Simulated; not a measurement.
**C2H9InO: single point in a Gaussian basis from a Python script**

The task is a single point in a Gaussian basis, for C2H9InO. SMILES: C[O+](C)[InH3-].

Program: an electronic-structure code through its Python package. Level of theory: r2SCAN/def2-SVP. These are calculated values, not measurements.

### 1 The structure

Bond lengths: C1–O2 1.379 Å, O2–C3 1.385 Å, O2–In4 2.040 Å, C1–H5 1.161 Å, C1–H6 1.170 Å, C1–H7 1.100 Å, C3–H8 1.128 Å, C3–H9 1.120 Å, C3–H10 1.140 Å, In4–H11 1.860 Å, In4–H12 1.824 Å, In4–H13 1.710 Å. Angles (14 of 21 angles, heavy atoms first): C1–O2–C3 107.7°, C1–O2–In4 106.5°, C3–O2–In4 106.7°, O2–C1–H5 109.9°, O2–C1–H6 110.9°, O2–C1–H7 117.2°, O2–C3–H8 114.1°, O2–C3–H9 115.6°, O2–C3–H10 111.8°, O2–In4–H11 106.7°, O2–In4–H12 108.4°, O2–In4–H13 111.7°, H5–C1–H6 101.5°, H5–C1–H7 108.3°.

No structure file is read: the coordinates are typed or built in the script.

### 2 The script

Input file energy_c2h9ino.py:

```python
"""Single point of C2H9InO in a Gaussian basis."""

import sys

import dft as az

mol = (
    az.Crystal.molecule()
    .atom("C", (-0.4291, 1.1677, -0.6427))
    .atom("O", (-0.4957, 0.2474, 0.3824))
    .atom("C", (0.5929, 0.4627, 1.2119))
    .atom("In", (-0.2318, -1.5876, -0.4684))
    .atom("H", (-1.3495, 1.0486, -1.3406))
    .atom("H", (-0.5825, 2.2543, -0.238))
    .atom("H", (0.4786, 1.1644, -1.2643))
    .atom("H", (0.6013, 1.4756, 1.7082))
    .atom("H", (1.5967, 0.4021, 0.7183))
    .atom("H", (0.6267, -0.2889, 2.0681))
    .atom("H", (-1.7107, -1.89, -1.5556))
    .atom("H", (-0.2663, -2.8462, 0.8518))
    .atom("H", (1.1899, -1.6449, -1.4161))
)

job = (
    mol.calculation()
    .basis(gaussian="def2-SVP")
    .functional("r2scan")
)
try:
    data = job.run(threads=1, pin="off").report
except az.DftError as error:
    sys.exit(f"{type(error).__name__}: {error}")

for key in ("converged", "free_energy_ev", "reference_energy_ev", "n_frozen", "n_occupied", "n_virtual"):
    print(f"{key:22s} {data[key]}")

field = data["mean_field"]
print("<S^2> =", round(abs(field["state"]["spin_squared"]), 4), " relativity:", field["relativity"])
print("passes:", field["passes"])
if "symmetry" in field:
    print("occupied orbitals by irrep:", field["symmetry"]["occupied"])
```

### 3 Running it

On the command line:

```console
$ python energy_c2h9ino.py
```

Log:

```text
converged              True
free_energy_ev         -9435.068201415961
reference_energy_ev    -9435.068201415961
n_frozen               0
n_occupied             [25, 25]
n_virtual              [88, 88]
<S^2> = 0.0  relativity: none
passes: {'evaluations': 15, 'products': 11}
occupied orbitals by irrep: [{'A': 25}, {'A': 25}]
```

Run time: 6.2 s. Hardware: 1 thread of Arm Neoverse V2, shared host; peak memory 0.23 GiB.

Lines on the test bed's own set-up are left out of the output.

### 4 Size and end state of the run

From the engine's report, whether the script printed it or not:

```
             item        value
SCF cycles in all           17
         orbitals          113
total energy (eV)  -9435.06820
```

### 5 Again, from the shell

The engine's input of that run, saved to a file, gives the whole log.

Input file input.yaml:

```yaml
crystal:
  periodic: [false, false, false]
  atoms:
    - { symbol: C, position_ang: [-0.4291, 1.1677, -0.6427] }
    - { symbol: O, position_ang: [-0.4957, 0.2474, 0.3824] }
    - { symbol: C, position_ang: [0.5929, 0.4627, 1.2119] }
    - { symbol: In, position_ang: [-0.2318, -1.5876, -0.4684] }
    - { symbol: H, position_ang: [-1.3495, 1.0486, -1.3406] }
    - { symbol: H, position_ang: [-0.5825, 2.2543, -0.238] }
    - { symbol: H, position_ang: [0.4786, 1.1644, -1.2643] }
    - { symbol: H, position_ang: [0.6013, 1.4756, 1.7082] }
    - { symbol: H, position_ang: [1.5967, 0.4021, 0.7183] }
    - { symbol: H, position_ang: [0.6267, -0.2889, 2.0681] }
    - { symbol: H, position_ang: [-1.7107, -1.89, -1.5556] }
    - { symbol: H, position_ang: [-0.2663, -2.8462, 0.8518] }
    - { symbol: H, position_ang: [1.1899, -1.6449, -1.4161] }
basis:
  gaussian: { orbitals: def2-SVP }
hamiltonian:
  xc: r2scan
```

On the command line:

```console
$ dft run input.yaml --threads 1 --pin off --max-ram 4096MiB --backend cpu --events-out ev --progress --plain --runs-dir out
```

Log:

```text
Warning: RAYON_NUM_THREADS=1 ignored (pool sized by the plan → 1); use --threads N
Engine: dft, aarch64-unknown-linux-gnu
Functional definition: r2SCAN
  parameter k0 = 0.174
  parameter k1 = 0.065
  parameter a1 = 4.9479
  exchange = r2scan_x(k0 = k0, k1 = k1, a1 = a1)
  correlation = r2scan_c
1297 factors; their error is unknown
mean field evaluation 1: about -9430.7413 eV, gradient 4.1e1 eV
mean field evaluation 2: about -9429.0068 eV, gradient 5.1e1 eV
mean field evaluation 4: about -9435.0831 eV, gradient 3.3e0 eV
mean field evaluation 8: about -9435.1067 eV, gradient 3.8e-2 eV
mean field evaluation 16: about -9435.0682 eV, gradient 1.9e-5 eV
mean field -9435.06818550 eV, -346.7323604984 hartree, gradient 1.9e-5 eV, S^2 0.000000; 0 other end points of the search recorded, 0 dependent functions left out
reference -9435.06820142 eV, -346.7323610831 hartree; 25, 25 occupied and 88, 88 virtual orbitals, 1297 factors
Total energy: -9435.06820142 eV, -346.7323610831 hartree
```

It took 5.8 s on 1 thread of Arm Neoverse V2, shared host; peak memory 0.16 GiB.

Script and command line differ by 0.000 meV in the energy.

### 6 Summary of results

| quantity | value |
| --- | --- |
| total energy | -9435.0682 eV |

What this shows: The run converged in 17 cycles with 113 orbitals. The geometry is a force-field or estimated start, not a minimum of this method, and the basis set is short of its limit. def2 sets replace the cores of elements past krypton by effective core potentials.
